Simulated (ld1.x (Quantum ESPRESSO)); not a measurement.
# A PAW potential for Re, from input to tests

Aim: build the potential from the settings below, then test how well it stands in for the atom: other configurations, scattering, ghost states and the plane-wave cutoff that it needs.

Program: ld1.x (Quantum ESPRESSO) 7.5. Reference atom: PBE, scalar-relativistic, spherical and spin-unpolarised. All values are calculated.

## Step 1: The design

Typed settings, in words:

| Property | Result |
| --- | --- |
| element | rhenium (Re, Z = 75) |
| type | PAW |
| frozen core | [Kr] 4d10 |
| valence charge | 29 |
| reference configuration | 4f14 5s2 5p6 5d5 6s2 6p0 |
| partial waves | 5s (bound): rcut 1.70, rcutus 1.80 bohr; 6s (bound): rcut 1.70, rcutus 1.80 bohr; 5p (bound): rcut 1.60, rcutus 1.85 bohr; 6p (bound, empty): rcut 1.60, rcutus 1.85 bohr; 5d (bound): rcut 1.45, rcutus 1.60 bohr; 5d channel at 2.05 Ry: rcut 1.45, rcutus 1.60 bohr; 4f (bound): rcut 0.60, rcutus 0.65 bohr; 4f channel at -2.45 Ry: rcut 0.60, rcutus 0.65 bohr |
| local potential | all-electron potential smoothed inside 0.65 bohr (lloc = -1) |
| core correction | Bessel-smoothed model core inside 0.65 bohr |
| augmentation charge | PSQ, inside the norm-conserving radii |

The outer shells as boxes (Hund's rule for the drawing; the calculation is spin-unpolarised):

```
[Kr] core
4d [↑↓][↑↓][↑↓][↑↓][↑↓]
4f [↑↓][↑↓][↑↓][↑↓][↑↓][↑↓][↑↓]
5s [↑↓]
5p [↑↓][↑↓][↑↓]
5d [↑ ][↑ ][↑ ][↑ ][↑ ]
6s [↑↓]
6p [  ][  ][  ]
```

An earlier all-electron run gives the scale for the radii.

All-electron outer shells of the reference configuration (PBE, scalar-relativistic, ld1.x):

| shell | level (eV) | outermost node (bohr) | outermost maximum (bohr) |
| --- | --- | --- | --- |
| 4p | -447.28 | 0.23 | 0.43 |
| 4d | -255.33 | 0.21 | 0.44 |
| 5s | -85.25 | 0.52 | 0.93 |
| 5p | -47.01 | 0.56 | 1.06 |
| 4f | -42.31 | – | 0.41 |
| 6s | -5.94 | 1.24 | 2.57 |
| 5d | -5.37 | 0.62 | 1.41 |
| 6p | -1.32 | 1.48 | 3.65 |

## Step 2: Generation

File Re.in:

```
 &input
   title='Re', zed=75., rel=1, dft='PBE', iswitch=3,
   config='[Xe] 4f14 5d5 6s2 6p0',
   nld=4, rlderiv=2.00, eminld=-8.0, emaxld=5.0, deld=0.04
 /
 &inputp
   pseudotype=3, lpaw=.true., tm=.true., lloc=-1, rcloc=0.65,
   nlcc=.true., new_core_ps=.true., rcore=0.65,
   which_augfun='PSQ', rmatch_augfun_nc=.true.,
   file_pseudopw='Re.UPF', file_wfcaegen='ae.wfc', file_wfcncgen='nc.wfc', file_beta='beta', file_chi='chi', file_wfcusgen='us.wfc'
 /
8
5S  1  0   2.00   0.00  1.70  1.80  0.0
6S  2  0   2.00   0.00  1.70  1.80  0.0
5P  2  1   6.00   0.00  1.60  1.85  0.0
6P  3  1   0.00   0.00  1.60  1.85  0.0
5D  3  2   5.00   0.00  1.45  1.60  0.0
5D  3  2   0.00   2.05  1.45  1.60  0.0
4F  4  3  14.00   0.00  0.60  0.65  0.0
4F  4  3   0.00  -2.45  0.60  0.65  0.0
 &test
   configts(1)='4f14 5s2 5p6 5d5 6s2 6p0'
 /
```

Run with:

```console
$ ld1.x < Re.in > Re.out
```

Output in Re.out (without the banner and most projector matrices):

```text
     Program LD1 v.7.5
     --------------------------- All-electron run ----------------------------

     Re
     scalar relativistic calculation

     atomic number is 75.00
     dft =PBE   lsd =0 sic =0 latt =0  beta=0.20 tr2=1.0E-14
     Exchange-correlation= PBE
                           (   1   4   3   4   0   0   0)
     mesh =1275 r(mesh) = 100.23444 a.u. xmin = -7.00 dx = 0.01250
     1 Ry =  13.60569312 eV, c = 137.03599908

     n l     nl                  e(Ry)          e(Ha)          e(eV)
     1 0     1S 1( 2.00)     -5267.4769     -2633.7385    -71667.6744
     2 0     2S 1( 2.00)      -913.2682      -456.6341    -12425.6473
     2 1     2P 1( 6.00)      -796.8984      -398.4492    -10842.3545
     3 0     3S 1( 2.00)      -211.4388      -105.7194     -2876.7719
     3 1     3P 1( 6.00)      -177.1313       -88.5657     -2409.9947
     4 0     4S 1( 2.00)       -44.1250       -22.0625      -600.3514
     4 1     4P 1( 6.00)       -32.8744       -16.4372      -447.2790
     3 2     3D 1(10.00)      -138.2712       -69.1356     -1881.2760
     5 0     5S 1( 2.00)        -6.2658        -3.1329       -85.2509
     5 1     5P 1( 6.00)        -3.4552        -1.7276       -47.0102
     4 2     4D 1(10.00)       -18.7666        -9.3833      -255.3319
     4 3     4F 1(14.00)        -3.1096        -1.5548       -42.3086
     5 2     5D 1( 5.00)        -0.3944        -0.1972        -5.3666
     6 0     6S 1( 2.00)        -0.4368        -0.2184        -5.9431
     6 1     6P 1( 0.00)        -0.0969        -0.0485        -1.3188

     final scf error:  7.4E-15 reached in  28 iterations

     Etot =  -33384.463864 Ry,  -16692.231932 Ha, -454218.770407 eV

     Ekin =   36900.500848 Ry,   18450.250424 Ha,  502056.890627 eV
     Encl =  -82648.425118 Ry,  -41324.212559 Ha,-1124489.109253 eV
     Eh   =   13024.213036 Ry,    6512.106518 Ha,  177203.445741 eV
     Exc  =    -660.752631 Ry,    -330.376315 Ha,   -8989.997522 eV

     normalization and overlap integrals

     s(1S/1S) =  1.000000  <r> =   0.0180  <r2> =    0.0004  r(max) =   0.0112
     s(2S/2S) =  1.000000  <r> =   0.0762  <r2> =    0.0069  r(max) =   0.0644
     s(2P/2P) =  1.000000  <r> =   0.0683  <r2> =    0.0057  r(max) =   0.0527
     s(3S/3S) =  1.000000  <r> =   0.1974  <r2> =    0.0446  r(max) =   0.1818
     s(3P/3P) =  1.000000  <r> =   0.1979  <r2> =    0.0454  r(max) =   0.1795
     s(4S/4S) =  1.000000  <r> =   0.4405  <r2> =    0.2190  r(max) =   0.4148
     s(4P/4P) =  1.000000  <r> =   0.4686  <r2> =    0.2497  r(max) =   0.4306
     s(3D/3D) =  1.000000  <r> =   0.1792  <r2> =    0.0376  r(max) =   0.1470
     s(5S/5S) =  1.000000  <r> =   1.0356  <r2> =    1.2047  r(max) =   0.9347
     s(5P/5P) =  1.000000  <r> =   1.2080  <r2> =    1.6546  r(max) =   1.0592
     s(4D/4D) =  1.000000  <r> =   0.5000  <r2> =    0.2895  r(max) =   0.4415
     s(4F/4F) =  1.000000  <r> =   0.5805  <r2> =    0.4193  r(max) =   0.4148
     s(5D/5D) =  1.000000  <r> =   1.9322  <r2> =    4.5493  r(max) =   1.4120
     s(6S/6S) =  1.000000  <r> =   3.0715  <r2> =   10.8016  r(max) =   2.5728
     s(6P/6P) =  1.000000  <r> =   4.7579  <r2> =   26.7682  r(max) =   3.6510

     ------------------------ End of All-electron run ------------------------

     --------------------- Generating PAW atomic setup --------------------

      Generating local potential from pseudized AE potential:
      Matching radius rcloc =   0.6500

      Local pseudo, rcloc= 0.642 Estimated cut-off energy=    59.66 Ry

      Computing core charge for nlcc:

       r > 0.65 : true rho core
      Core charge pseudized with two Bessel functions
      Integrated core pseudo-charge :  26.95
      Wfc-us  5S rcutus= 1.791  Estimated cut-off energy=    17.63 Ry
      Wfc-us  6S rcutus= 1.791  Estimated cut-off energy=    35.76 Ry
      Wfc-us  5P rcutus= 1.836  Estimated cut-off energy=    25.25 Ry
      Wfc-us  6P rcutus= 1.836  Estimated cut-off energy=    46.06 Ry
      Wfc-us  5D rcutus= 1.580  Estimated cut-off energy=    44.95 Ry
      Wfc-us  5D rcutus= 1.580  Estimated cut-off energy=    52.18 Ry
      Wfc-us  4F rcutus= 0.642  Estimated cut-off energy=   379.33 Ry
      Wfc-us  4F rcutus= 0.642  Estimated cut-off energy=   382.11 Ry

     Required augmentation: PSQ   radius:    1.850000

     Q pseudized with Bessel functions
     Expected ecutrho=    1625.9789 due to l1=  3   l2=  3

     Estimated PAW energy =-1393.670979 Ryd

     The PAW screened D coefficients
    33.52305    23.08490     0.00000     0.00000     0.00000     0.00000
     0.00000     0.00000
    23.08490    15.23200     0.00000     0.00000     0.00000     0.00000
     0.00000     0.00000
     0.00000     0.00000     5.71412     3.25130     0.00000     0.00000
     0.00000     0.00000
     0.00000     0.00000     3.25130     1.49828     0.00000     0.00000
     0.00000     0.00000
     0.00000     0.00000     0.00000     0.00000     1.25770     1.21685
     0.00000     0.00000
     0.00000     0.00000     0.00000     0.00000     1.21685     1.20222
     0.00000     0.00000
     0.00000     0.00000     0.00000     0.00000     0.00000     0.00000
    -7.81885    -4.76736
     0.00000     0.00000     0.00000     0.00000     0.00000     0.00000
    -4.76736    -2.90617

     The PAW descreened D coefficients (US)
    16.06901     5.35603     0.00000     0.00000     0.00000     0.00000
     0.00000     0.00000
     5.35603     4.74562     0.00000     0.00000     0.00000     0.00000
     0.00000     0.00000
     0.00000     0.00000     5.19510    -0.17389     0.00000     0.00000
     0.00000     0.00000
     0.00000     0.00000    -0.17389    -1.68536     0.00000     0.00000
     0.00000     0.00000
     0.00000     0.00000     0.00000     0.00000     2.49852     1.36553
     0.00000     0.00000
     0.00000     0.00000     0.00000     0.00000     1.36553     0.72660
     0.00000     0.00000
     0.00000     0.00000     0.00000     0.00000     0.00000     0.00000
    22.55546    14.01350
     0.00000     0.00000     0.00000     0.00000     0.00000     0.00000
    14.01350     8.70908

     ------------------- End of pseudopotential generation -------------------

     [... the all-electron block is printed once more ...]


     Computing logarithmic derivative in   1.99129
     Computing logarithmic derivative in   1.99129
     Computing the partial wave expansion
     R is outside the sphere for l=    0 j= 0.00
     R is outside the sphere for l=    0 j= 0.00
     R is outside the sphere for l=    1 j= 0.00
     R is outside the sphere for l=    1 j= 0.00
     R is outside the sphere for l=    2 j= 0.00
     R is outside the sphere for l=    2 j= 0.00
     R is outside the sphere for l=    3 j= 0.00
     R is outside the sphere for l=    3 j= 0.00

     ---------------------- Testing the pseudopotential ----------------------

     Re
     scalar relativistic calculation

     atomic number is 75.00   valence charge is 29.00
     dft = SLA  PW   PBX  PBC   lsd =0 sic =0 latt =0  beta=0.20 tr2=1.0E-14
     mesh =1275 r(mesh) = 100.23444 xmin = -7.00 dx = 0.01250

     n l     nl             e AE (Ry)        e PS (Ry)    De AE-PS (Ry)
     4 3     4F   1(14.00)       -3.10962       -3.11003        0.00041
     1 0     5S   1( 2.00)       -6.26583       -6.26609        0.00027
     2 1     5P   1( 6.00)       -3.45518       -3.45524        0.00005
     3 2     5D   1( 5.00)       -0.39444       -0.39442       -0.00001
     2 0     6S   1( 2.00)       -0.43681       -0.43688        0.00007
     3 1     6P   1( 0.00)       -0.09693       -0.09685       -0.00007

     eps = 8.0E-15  iter = 14

     Etot =  -33384.463864 Ry,  -16692.231932 Ha, -454218.770407 eV
     Etotps = -1393.674997 Ry,    -696.837498 Ha,  -18961.914318 eV

     Ekin =    1388.713298 Ry,     694.356649 Ha,   18894.406972 eV
     Encl =   -2881.360644 Ry,   -1440.680322 Ha,  -39202.908695 eV
     Ehrt =     759.722613 Ry,     379.861306 Ha,   10336.552727 eV
     Ecxc =    -660.750264 Ry,    -330.375132 Ha,   -8989.965322 eV
     (Ecc =    -126.631945 Ry,     -63.315972 Ha,   -1722.915379 eV)

     ---------------------- End of pseudopotential test ----------------------
```

It took 2.4 s on 1 thread of Neoverse-V2, shared host. (Generation and the later configuration tests together.)

All-electron and pseudo partial waves u(r) = r·R(r), from the program's wave files:

```csv
r (bohr),4f AE,4f PS,6p AE,6p PS
0.093,0.1536,0.0118,0.0309,0.0129
0.185,0.6699,0.1486,0.0529,0.0493
0.278,1.1184,0.5258,-0.0700,0.1045
0.370,1.3163,0.9880,-0.1168,0.1697
0.463,1.3210,1.2500,-0.0742,0.2370
0.555,1.2220,1.2231,0.0067,0.2960
0.648,1.0804,1.0804,0.0879,0.3401
0.740,0.9327,0.9327,0.1488,0.3633
0.833,0.7919,0.7919,0.1851,0.3640
0.925,0.6672,0.6672,0.1973,0.3428
1.018,0.5577,0.5577,0.1897,0.3029
1.110,0.4652,0.4652,0.1671,0.2502
1.203,0.3863,0.3863,0.1334,0.1894
1.295,0.3208,0.3208,0.0931,0.1270
1.388,0.2657,0.2657,0.0483,0.0658
1.480,0.2204,0.2204,0.0023,0.0095
1.573,0.1825,0.1825,-0.0444,-0.0423
1.665,0.1514,0.1514,-0.0894,-0.0892
1.758,0.1255,0.1255,-0.1331,-0.1332
1.850,0.1043,0.1043,-0.1740,-0.1740
1.943,0.0865,0.0865,-0.2127,-0.2127
2.035,0.0720,0.0720,-0.2481,-0.2481
2.128,0.0599,0.0599,-0.2810,-0.2810
2.220,0.0499,0.0499,-0.3107,-0.3107
2.313,0.0416,0.0416,-0.3379,-0.3379
2.405,0.0347,0.0347,-0.3621,-0.3621
```

(Continued in part 2 of 2.)
